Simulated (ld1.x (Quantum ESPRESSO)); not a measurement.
# An ultrasoft potential for selenium, from input to tests

Do these settings give a usable potential? It is generated, then checked for transferability, scattering, ghosts and hardness.

Program: ld1.x (Quantum ESPRESSO) 7.5. Reference atom: PBE, scalar-relativistic, spherical and spin-unpolarised. All values are calculated.

## 1. The atom and the settings

The settings as typed:

```json
{
 "element": "selenium (Se, Z = 34)",
 "type": "ultrasoft",
 "frozen core": "[Ar]",
 "valence charge": "16",
 "reference configuration": "3d10 4s1.75 4p4.25",
 "partial waves": "4s (bound): rcut 1.25, rcutus 1.50 bohr; 4s channel at 1.85 Ry: rcut 1.25, rcutus 1.50 bohr; 4p (bound): rcut 1.70, rcutus 2.05 bohr; 4p channel at 3.9 Ry: rcut 1.70, rcutus 2.05 bohr; 3d (bound): rcut 1.25, rcutus 1.35 bohr; 3d channel at -2.45 Ry: rcut 1.25, rcutus 1.35 bohr; 4f channel at 0.05 Ry: rcut 1.50, rcutus 1.95 bohr; 4f channel at 2.3 Ry: rcut 1.50, rcutus 1.95 bohr",
 "local potential": "all-electron potential smoothed inside 1.55 bohr (lloc = -1)",
 "core correction": "a·sin(br)/r model core inside 0.80 bohr",
 "augmentation charge": "PSQ, inside the norm-conserving radii"
}
```

An earlier all-electron run gives the scale for the radii.

All-electron outer shells of the reference configuration (PBE, scalar-relativistic, ld1.x):

```json
{"shell": "3s", "level (eV)": "-213.93", "outermost node (bohr)": "0.24", "outermost maximum (bohr)": "0.50"}
{"shell": "3p", "level (eV)": "-153.39", "outermost node (bohr)": "0.21", "outermost maximum (bohr)": "0.50"}
{"shell": "3d", "level (eV)": "-53.53", "outermost node (bohr)": "–", "outermost maximum (bohr)": "0.45"}
{"shell": "4s", "level (eV)": "-17.50", "outermost node (bohr)": "0.70", "outermost maximum (bohr)": "1.51"}
{"shell": "4p", "level (eV)": "-6.67", "outermost node (bohr)": "0.74", "outermost maximum (bohr)": "1.80"}
```

## 2. Generation

Se.in

```
 &input
   title='Se', zed=34., rel=1, dft='PBE', iswitch=3,
   config='[Ar] 3d10 4s1.75 4p4.25 4f-2',
   nld=4, rlderiv=2.25, eminld=-6.0, emaxld=5.0, deld=0.02
 /
 &inputp
   pseudotype=3, tm=.true., lloc=-1, rcloc=1.55,
   nlcc=.true., rcore=0.80,
   which_augfun='PSQ', rmatch_augfun_nc=.true.,
   file_pseudopw='Se.UPF', file_wfcaegen='ae.wfc', file_wfcncgen='nc.wfc', file_beta='beta', file_chi='chi', file_wfcusgen='us.wfc'
 /
8
4S  1  0   1.75   0.00  1.25  1.50  0.0
4S  1  0   0.00   1.85  1.25  1.50  0.0
4P  2  1   4.25   0.00  1.70  2.05  0.0
4P  2  1   0.00   3.90  1.70  2.05  0.0
3D  3  2  10.00   0.00  1.25  1.35  0.0
3D  3  2   0.00  -2.45  1.25  1.35  0.0
4F  4  3  -2.00   0.05  1.50  1.95  0.0
4F  4  3  -2.00   2.30  1.50  1.95  0.0
 &test
   configts(1)='3d10 4s1.75 4p4.25'
 /
```

Started as:

```sh
$ ld1.x < Se.in > Se.out
```

Output in Se.out (without the banner and most projector matrices):

```text
     Program LD1 v.7.5
     --------------------------- All-electron run ----------------------------

     Se
     scalar relativistic calculation

     atomic number is 34.00
     dft =PBE   lsd =0 sic =0 latt =0  beta=0.20 tr2=1.0E-14
     Exchange-correlation= PBE
                           (   1   4   3   4   0   0   0)
     mesh =1211 r(mesh) =  99.34906 a.u. xmin = -7.00 dx = 0.01250
     1 Ry =  13.60569312 eV, c = 137.03599908

     n l     nl                  e(Ry)          e(Ha)          e(eV)
     1 0     1S 1( 2.00)      -919.1419      -459.5710    -12505.5629
     2 0     2S 1( 2.00)      -118.1571       -59.0786     -1607.6096
     2 1     2P 1( 6.00)      -103.9288       -51.9644     -1414.0231
     3 0     3S 1( 2.00)       -15.7235        -7.8618      -213.9295
     3 1     3P 1( 6.00)       -11.2743        -5.6371      -153.3944
     3 2     3D 1(10.00)        -3.9344        -1.9672       -53.5304
     4 0     4S 1( 1.75)        -1.2862        -0.6431       -17.4993
     4 1     4P 1( 4.25)        -0.4902        -0.2451        -6.6693

     final scf error:  4.9E-15 reached in  35 iterations

     Etot =   -4859.732426 Ry,   -2429.866213 Ha,  -66120.028050 eV

     Ekin =    4959.000136 Ry,    2479.500068 Ha,   67470.634045 eV
     Encl =  -11714.832751 Ry,   -5857.416375 Ha, -159388.419395 eV
     Eh   =    2071.677583 Ry,    1035.838792 Ha,   28186.609446 eV
     Exc  =    -175.577394 Ry,     -87.788697 Ha,   -2388.852146 eV

     normalization and overlap integrals

     s(1S/1S) =  1.000000  <r> =   0.0441  <r2> =    0.0026  r(max) =   0.0287
     s(2S/2S) =  1.000000  <r> =   0.1959  <r2> =    0.0453  r(max) =   0.1651
     s(2P/2P) =  1.000000  <r> =   0.1711  <r2> =    0.0359  r(max) =   0.1318
     s(3S/3S) =  1.000000  <r> =   0.5740  <r2> =    0.3794  r(max) =   0.5021
     s(3P/3P) =  1.000000  <r> =   0.5895  <r2> =    0.4078  r(max) =   0.5021
     s(3D/3D) =  1.000000  <r> =   0.6303  <r2> =    0.4972  r(max) =   0.4544
     s(4S/4S) =  1.000000  <r> =   1.7910  <r2> =    3.6884  r(max) =   1.5085
     s(4P/4P) =  1.000000  <r> =   2.2894  <r2> =    6.2006  r(max) =   1.7970

     ------------------------ End of All-electron run ------------------------

     --------------------- Generating US pseudopotential ---------------------

      Generating local potential from pseudized AE potential:
      Matching radius rcloc =   1.5500

      Local pseudo, rcloc= 1.566 Estimated cut-off energy=     9.99 Ry

      Computing core charge for nlcc:

       r > 0.81 : true rho core
       r < 0.81 : rho core = a sin(br)/r    a=  16.66  b=   3.25

      Integrated core pseudo-charge :   5.64
      Wfc-us  4S rcutus= 1.490  Estimated cut-off energy=    19.91 Ry
      Wfc-us  4S rcutus= 1.490  Estimated cut-off energy=    25.31 Ry
      Wfc-us  4P rcutus= 2.062  Estimated cut-off energy=    18.02 Ry
      Wfc-us  4P rcutus= 2.062  Estimated cut-off energy=    34.98 Ry
      Wfc-us  3D rcutus= 1.348  Estimated cut-off energy=    66.79 Ry
      Wfc-us  3D rcutus= 1.348  Estimated cut-off energy=   113.89 Ry
      Wfc-us  4F rcutus= 1.961  Estimated cut-off energy=    36.20 Ry
      Wfc-us  4F rcutus= 1.961  Estimated cut-off energy=    38.22 Ry

     Q pseudized with Bessel functions
     Expected ecutrho=     367.4040 due to l1=  2   l2=  3

     ------------------- End of pseudopotential generation -------------------

     [... the all-electron block is printed once more ...]


     Computing logarithmic derivative in   2.23649
     Computing logarithmic derivative in   2.23649
     Computing the partial wave expansion
     R is outside the sphere for l=    0 j= 0.00
     R is outside the sphere for l=    0 j= 0.00
     R is outside the sphere for l=    1 j= 0.00
     R is outside the sphere for l=    1 j= 0.00
     R is outside the sphere for l=    2 j= 0.00
     R is outside the sphere for l=    2 j= 0.00
     R is outside the sphere for l=    3 j= 0.00
     R is outside the sphere for l=    3 j= 0.00

     ---------------------- Testing the pseudopotential ----------------------

     Se
     scalar relativistic calculation

     atomic number is 34.00   valence charge is 16.00
     dft =PBE   lsd =0 sic =0 latt =0  beta=0.20 tr2=1.0E-14
     mesh =1211 r(mesh) =  99.34906 xmin = -7.00 dx = 0.01250

     n l     nl             e AE (Ry)        e PS (Ry)    De AE-PS (Ry)
     3 2     3D   1(10.00)       -3.93441       -3.93441        0.00000
     1 0     4S   1( 1.75)       -1.28617       -1.28618        0.00001
     2 1     4P   1( 4.25)       -0.49019       -0.49019        0.00000

     eps = 4.4E-15  iter =  3

     Etot =   -4859.732426 Ry,   -2429.866213 Ha,  -66120.028050 eV
     Etotps =  -273.233034 Ry,    -136.616517 Ha,   -3717.524813 eV

     Ekin =      40.605621 Ry,      20.302810 Ha,     552.467617 eV
     Encl =    -522.274552 Ry,    -261.137276 Ha,   -7105.907278 eV
     Ehrt =     224.132618 Ry,     112.066309 Ha,    3049.479616 eV
     Ecxc =     -46.006241 Ry,     -23.003120 Ha,    -625.946792 eV
     (Ecc =     -10.937205 Ry,      -5.468602 Ha,    -148.808250 eV)
     Epseu=      30.309520 Ry,      15.154760 Ha,     412.382024 eV

     ---------------------- End of pseudopotential test ----------------------
```

It took 2.1 s on 1 thread of Neoverse-V1, shared host. (Generation and the later configuration tests together.)

Partial waves on a coarse radial grid (AE all-electron, PS pseudo):

| r (bohr) | 3d AE | 3d PS | 4s AE | 4s PS |
| --- | --- | --- | --- | --- |
| 0.103 | 0.2293 | 0.0043 | 0.2139 | 0.0532 |
| 0.205 | 0.7281 | 0.0320 | 0.0959 | 0.1077 |
| 0.308 | 1.0921 | 0.0986 | -0.2490 | 0.1663 |
| 0.410 | 1.2397 | 0.2036 | -0.4010 | 0.2288 |
| 0.513 | 1.2327 | 0.3346 | -0.3479 | 0.2968 |
| 0.615 | 1.1415 | 0.4649 | -0.1774 | 0.3686 |
| 0.718 | 1.0132 | 0.5701 | 0.0372 | 0.4443 |
| 0.820 | 0.8778 | 0.6282 | 0.2459 | 0.5201 |
| 0.923 | 0.7468 | 0.6327 | 0.4295 | 0.5950 |
| 1.025 | 0.6292 | 0.5902 | 0.5756 | 0.6643 |
| 1.128 | 0.5251 | 0.5174 | 0.6862 | 0.7262 |
| 1.230 | 0.4366 | 0.4362 | 0.7622 | 0.7762 |
| 1.332 | 0.3617 | 0.3617 | 0.8096 | 0.8125 |
| 1.435 | 0.2982 | 0.2982 | 0.8332 | 0.8333 |
| 1.538 | 0.2453 | 0.2453 | 0.8370 | 0.8370 |
| 1.640 | 0.2018 | 0.2018 | 0.8256 | 0.8256 |
| 1.743 | 0.1654 | 0.1654 | 0.8024 | 0.8024 |
| 1.845 | 0.1357 | 0.1357 | 0.7711 | 0.7711 |
| 1.948 | 0.1110 | 0.1110 | 0.7335 | 0.7335 |
| 2.050 | 0.0908 | 0.0908 | 0.6926 | 0.6926 |
| 2.153 | 0.0741 | 0.0741 | 0.6492 | 0.6492 |
| 2.255 | 0.0606 | 0.0606 | 0.6054 | 0.6054 |
| 2.358 | 0.0494 | 0.0494 | 0.5616 | 0.5616 |
| 2.460 | 0.0403 | 0.0403 | 0.5191 | 0.5191 |
| 2.562 | 0.0329 | 0.0329 | 0.4781 | 0.4781 |
| 2.665 | 0.0268 | 0.0268 | 0.4386 | 0.4386 |

## 3. Configuration tests

Se.test.in

```
 &input
   title='Se', zed=34., rel=1, dft='PBE', iswitch=2,
   config='[Ar] 3d10 4s1.75 4p4.25 4f-2'
 /
 &test
   file_pseudo='Se.UPF', nconf=8,
   configts(1)='3d10 4s1.75 4p4.25',
   configts(2)='3d10 4s2 4p4',
   configts(3)='3d10 4s2 4p3',
   configts(4)='3d10 4s2 4p2',
   configts(5)='3d10 4s1 4p5',
   configts(6)='3d10 4s1 4p4',
   configts(7)='3d10 4s2 4p3.5',
   configts(8)='3d9 4s2 4p5'
 /
```

Started as:

```sh
$ ld1.x < Se.test.in > Se.test.out
```

Se.test.out, the pseudopotential blocks, each with the warnings that came before it:

```text
     ---------------------- Testing the pseudopotential ----------------------

     Se
     scalar relativistic calculation

     atomic number is 34.00   valence charge is 16.00
     dft =PBE   lsd =0 sic =0 latt =0  beta=0.20 tr2=1.0E-14
     mesh =1211 r(mesh) =  99.34906 xmin = -7.00 dx = 0.01250

     n l     nl             e AE (Ry)        e PS (Ry)    De AE-PS (Ry)
     3 2     3D   1(10.00)       -3.93441       -3.93441        0.00000
     1 0     4S   1( 1.75)       -1.28617       -1.28618        0.00001
     2 1     4P   1( 4.25)       -0.49019       -0.49019        0.00000

     eps = 4.4E-15  iter =  3

     Etot =   -4859.732426 Ry,   -2429.866213 Ha,  -66120.028050 eV
     Etotps =  -273.233034 Ry,    -136.616517 Ha,   -3717.524813 eV

     Ekin =      40.605621 Ry,      20.302810 Ha,     552.467617 eV
     Encl =    -522.274552 Ry,    -261.137276 Ha,   -7105.907278 eV
     Ehrt =     224.132618 Ry,     112.066309 Ha,    3049.479616 eV
     Ecxc =     -46.006241 Ry,     -23.003120 Ha,    -625.946792 eV
     (Ecc =     -10.937205 Ry,      -5.468602 Ha,    -148.808250 eV)
     Epseu=      30.309520 Ry,      15.154760 Ha,     412.382024 eV

     ---------------------- End of pseudopotential test ----------------------

     ---------------------- Testing the pseudopotential ----------------------

     Se
     [...]
     n l     nl             e AE (Ry)        e PS (Ry)    De AE-PS (Ry)
     3 2     3D   1(10.00)       -3.90463       -3.89912       -0.00551  !
     1 0     4S   1( 2.00)       -1.27058       -1.27037       -0.00021
     2 1     4P   1( 4.00)       -0.47858       -0.47866        0.00009

     eps = 3.9E-15  iter = 12

     Etot =   -4859.930912 Ry,   -2429.965456 Ha,  -66122.728588 eV
     Etotps =  -273.431496 Ry,    -136.715748 Ha,   -3720.225024 eV
     dEtot_ae =      -0.198486 Ry
     dEtot_ps =      -0.198462 Ry,   Delta E=      -0.000024 Ry

     [...]
     ---------------------- End of pseudopotential test ----------------------

     Warning: n=3, l=2 expected 0 nodes, found 1
     ---------------------- Testing the pseudopotential ----------------------

     Se
     [...]
     n l     nl             e AE (Ry)        e PS (Ry)    De AE-PS (Ry)
     3 2     3D   1(10.00)       -4.67522       -4.66161       -0.01360  !
     1 0     4S   1( 2.00)       -1.97407       -1.97347       -0.00060
     2 1     4P   1( 3.00)       -1.13236       -1.13250        0.00015

     eps = 3.3E-15  iter =  9

     Etot =   -4859.133820 Ry,   -2429.566910 Ha,  -66111.883602 eV
     Etotps =  -272.634168 Ry,    -136.317084 Ha,   -3709.376830 eV
     dEtot_ae =       0.598606 Ry
     dEtot_ps =       0.598866 Ry,   Delta E=      -0.000260 Ry

     [...]
     ---------------------- End of pseudopotential test ----------------------

     ---------------------- Testing the pseudopotential ----------------------

     Se
     [...]
     n l     nl             e AE (Ry)        e PS (Ry)    De AE-PS (Ry)
     3 2     3D   1(10.00)       -5.57233       -5.54768       -0.02465  !
     1 0     4S   1( 2.00)       -2.76610       -2.76500       -0.00110
     2 1     4P   1( 2.00)       -1.87154       -1.87182        0.00027

     eps = 1.1E-15  iter =  9

     Etot =   -4857.638255 Ry,   -2428.819128 Ha,  -66091.535400 eV
     Etotps =  -271.138172 Ry,    -135.569086 Ha,   -3689.022768 eV
     dEtot_ae =       2.094171 Ry
     dEtot_ps =       2.094862 Ry,   Delta E=      -0.000691 Ry

     [...]
     ---------------------- End of pseudopotential test ----------------------

     BEWARE! Errors in PS-KS equations
     Warning: n=1, l=0 expected 0 nodes, found 1
     Warning: n=2, l=1 expected 0 nodes, found 1
     ---------------------- Testing the pseudopotential ----------------------

     Se
     [...]
     n l     nl             e AE (Ry)        e PS (Ry)    De AE-PS (Ry)
     3 2     3D   1(10.00)       -4.02159       -4.02159        0.00000
     1 0     4S   1( 1.00)       -1.33128       -1.33404        0.00276
     2 1     4P   1( 5.00)       -0.52385       -0.52445        0.00059

     eps = 1.5E-20  iter =  4

     Etot =   -4859.131139 Ry,   -2429.565570 Ha,  -66111.847122 eV
     Etotps =   -55.109422 Ry,     -27.554711 Ha,    -749.801879 eV
     dEtot_ae =       0.601287 Ry
     dEtot_ps =     218.123612 Ry,   Delta E=    -217.522325 Ry

     [...]
     ---------------------- End of pseudopotential test ----------------------

     BEWARE! Errors in PS-KS equations
     ---------------------- Testing the pseudopotential ----------------------

     Se
     [...]
     n l     nl             e AE (Ry)        e PS (Ry)    De AE-PS (Ry)
     3 2     3D   1(10.00)       -4.79328       -4.79328        0.00000
     1 0     4S   1( 1.00)       -2.03685       -2.03694        0.00009
     2 1     4P   1( 4.00)       -1.18268       -1.18169       -0.00099

     eps = 1.1E-21  iter =  4

     Etot =   -4858.285861 Ry,   -2429.142930 Ha,  -66100.346523 eV
     Etotps =   -65.633686 Ry,     -32.816843 Ha,    -892.991796 eV
     dEtot_ae =       1.446566 Ry
     dEtot_ps =     207.599348 Ry,   Delta E=    -206.152782 Ry

     [...]
     ---------------------- End of pseudopotential test ----------------------

     ---------------------- Testing the pseudopotential ----------------------

     Se
     [...]
     n l     nl             e AE (Ry)        e PS (Ry)    De AE-PS (Ry)
     3 2     3D   1(10.00)       -4.27213       -4.26300       -0.00912  !
     1 0     4S   1( 2.00)       -1.60936       -1.60898       -0.00039
     2 1     4P   1( 3.50)       -0.79310       -0.79322        0.00012

     eps = 7.5E-15  iter =  8

     Etot =   -4859.614169 Ry,   -2429.807084 Ha,  -66118.419074 eV
     Etotps =  -273.114652 Ry,    -136.557326 Ha,   -3715.914141 eV
     dEtot_ae =       0.118258 Ry
     dEtot_ps =       0.118382 Ry,   Delta E=      -0.000125 Ry

     [...]
     ---------------------- End of pseudopotential test ----------------------
```

3 tests gave no usable energy difference (3d10 4s1 4p5; 3d10 4s1 4p4; 3d9 4s2 4p5); the test run stopped with "negative rho".

Excitation and ionisation energies from 3d10 4s1.75 4p4.25, with the error of the potential. A star marks tests that logged a warning.

```csv
valence configuration,charge,ΔE all-electron (eV),error AE − PS (meV)
3d10 4s2 4p4,0,-2.701,-0.3
3d10 4s2 4p3 *,+1,8.144,-3.5
3d10 4s2 4p2,+2,28.493,-9.4
3d10 4s2 4p3.5,+0.5,1.609,-1.7
```

## 4. Logarithmic derivatives

Taken from the files of the generation run. The phase is arctan(r·u′/u) with u = r·R, unwrapped, with energies in Ry. A pole is an energy at which the radial function vanishes at the test radius. The pseudo phase is shifted by a multiple of π to meet the all-electron one at the reference energy. Levels narrower than the energy grid can be missing from the poles. The last column is the largest difference on the grid between −1 and +1 Ry.

| channel | radius (bohr) | reference (Ry) | poles AE | poles PS | window around the reference with phases within 0.05 rad (Ry) | largest difference near zero (rad) |
| --- | --- | --- | --- | --- | --- | --- |
| s | 2.24 | -1.29 | -0.02 | -0.02 | the whole range | 0.000 |
| p | 2.24 | -0.49 | 1.41 | 1.41 | the whole range | 0.000 |
| d | 2.24 | -3.93 | -3.92, 3.88 | -3.92, 3.91 | the whole range | 0.002 |
| f | 2.24 | 0.05 | none | none | the whole range | 0.000 |

Phases (rad) along the scan:

```
E (Ry)    d AE    d PS    p AE    p PS
 -6.00   1.387   1.387   1.370   1.369
 -5.48   1.378   1.378   1.358   1.358
 -4.96   1.366   1.366   1.344   1.343
 -4.44   1.348   1.348   1.327   1.326
 -3.92  -1.555  -1.555   1.304   1.304
 -3.40  -1.795  -1.795   1.275   1.274
 -2.88  -1.820  -1.820   1.233   1.232
 -2.36  -1.846  -1.846   1.169   1.168
 -1.84  -1.879  -1.879   1.056   1.056
 -1.32  -1.923  -1.923   0.808   0.807
 -0.80  -1.989  -1.989   0.095   0.095
 -0.28  -2.097  -2.097  -0.911  -0.911
  0.24  -2.307  -2.307  -1.305  -1.305
  0.76  -2.800  -2.798  -1.465  -1.465
  1.28  -3.679  -3.675  -1.554  -1.554
  1.80  -4.227  -4.224  -1.615  -1.616
  2.32  -4.461  -4.458  -1.666  -1.667
  2.84  -4.581  -4.579  -1.715  -1.715
  3.36  -4.657  -4.655  -1.768  -1.768
  3.88  -4.713  -4.710  -1.835  -1.835
  4.40  -4.758  -4.755  -1.932  -1.933
  4.92  -4.801  -4.796  -2.101  -2.104
```

## 5. Cutoff and ghost test in a Bessel basis

A separate test, outside the generator: the pseudo-atom's Hamiltonian at the reference potential is diagonalised in spherical Bessel functions j_l(qr) that vanish at 20 bohr, with q² up to the cutoff.

All-electron valence levels (Ry): 4s -1.2862, 4p -0.4902, 3d -3.9344. The lowest levels of each channel (Ry) by cutoff; the last column sums, over occupied levels, occupation times the distance from the level at 400 Ry. A positive value at high cutoff is not a bound level.

| cutoff (Ry) | s #1 | p #1 | d #1 | f #1 | Σ f·Δε (mRy) |
| --- | --- | --- | --- | --- | --- |
| 8 | -1.2481 | -0.4748 | -0.8401 | 0.1160 | 31075.0 |
| 18 | -1.2853 | -0.4901 | -3.2562 | 0.1160 | 6784.0 |
| 35 | -1.2860 | -0.4902 | -3.8710 | 0.1160 | 634.8 |
| 60 | -1.2862 | -0.4902 | -3.9333 | 0.1160 | 11.7 |
| 70 | -1.2862 | -0.4902 | -3.9337 | 0.1160 | 7.4 |
| 100 | -1.2862 | -0.4902 | -3.9343 | 0.1160 | 1.3 |
| 120 | -1.2862 | -0.4902 | -3.9343 | 0.1160 | 0.9 |
| 160 | -1.2862 | -0.4902 | -3.9344 | 0.1160 | 0.2 |
| 400 | -1.2862 | -0.4902 | -3.9344 | 0.1160 | 0.0 |

The sum stays within 10 mRy from 70 Ry and within 1 mRy from 120 Ry. The sum leaves out empty levels, which can need more. Ghost test: no level below the all-electron spectrum of its channel (s, p, d, f tested).

## 6. Outcome

| quantity | value |
| --- | --- |
| cutoffs for 10 and 1 mRy, occupied levels | 70 Ry and 120 Ry |
| bound ghosts | none found |
| largest test error (AE − PS) | -9.4 meV, for 3d10 4s2 4p2 (3 tests unsolved) |
| largest phase difference near zero energy, channels read | 0.002 rad |
| lowest eigenvalue of the overlap (Bessel basis) | 0.130 (d) |
| density cutoff estimated by the generator | 367 Ry |

**Reading.** The worst unpolarised test, 3d10 4s2 4p2, is off by 9.4 meV on 28.5 eV; by total energies transferability rates as good where solved. By its cutoff, 70 Ry for the looser tolerance, it is of middling hardness. The slowest occupied level is 3d: taken alone it needs 70 Ry to come within 1 mRy, against 18 Ry for 4s. No bound ghost shows below the valence levels. Near zero energy the phases of the channels with partial waves agree within 0.002 rad. All of this concerns the isolated atom, not yet a solid.
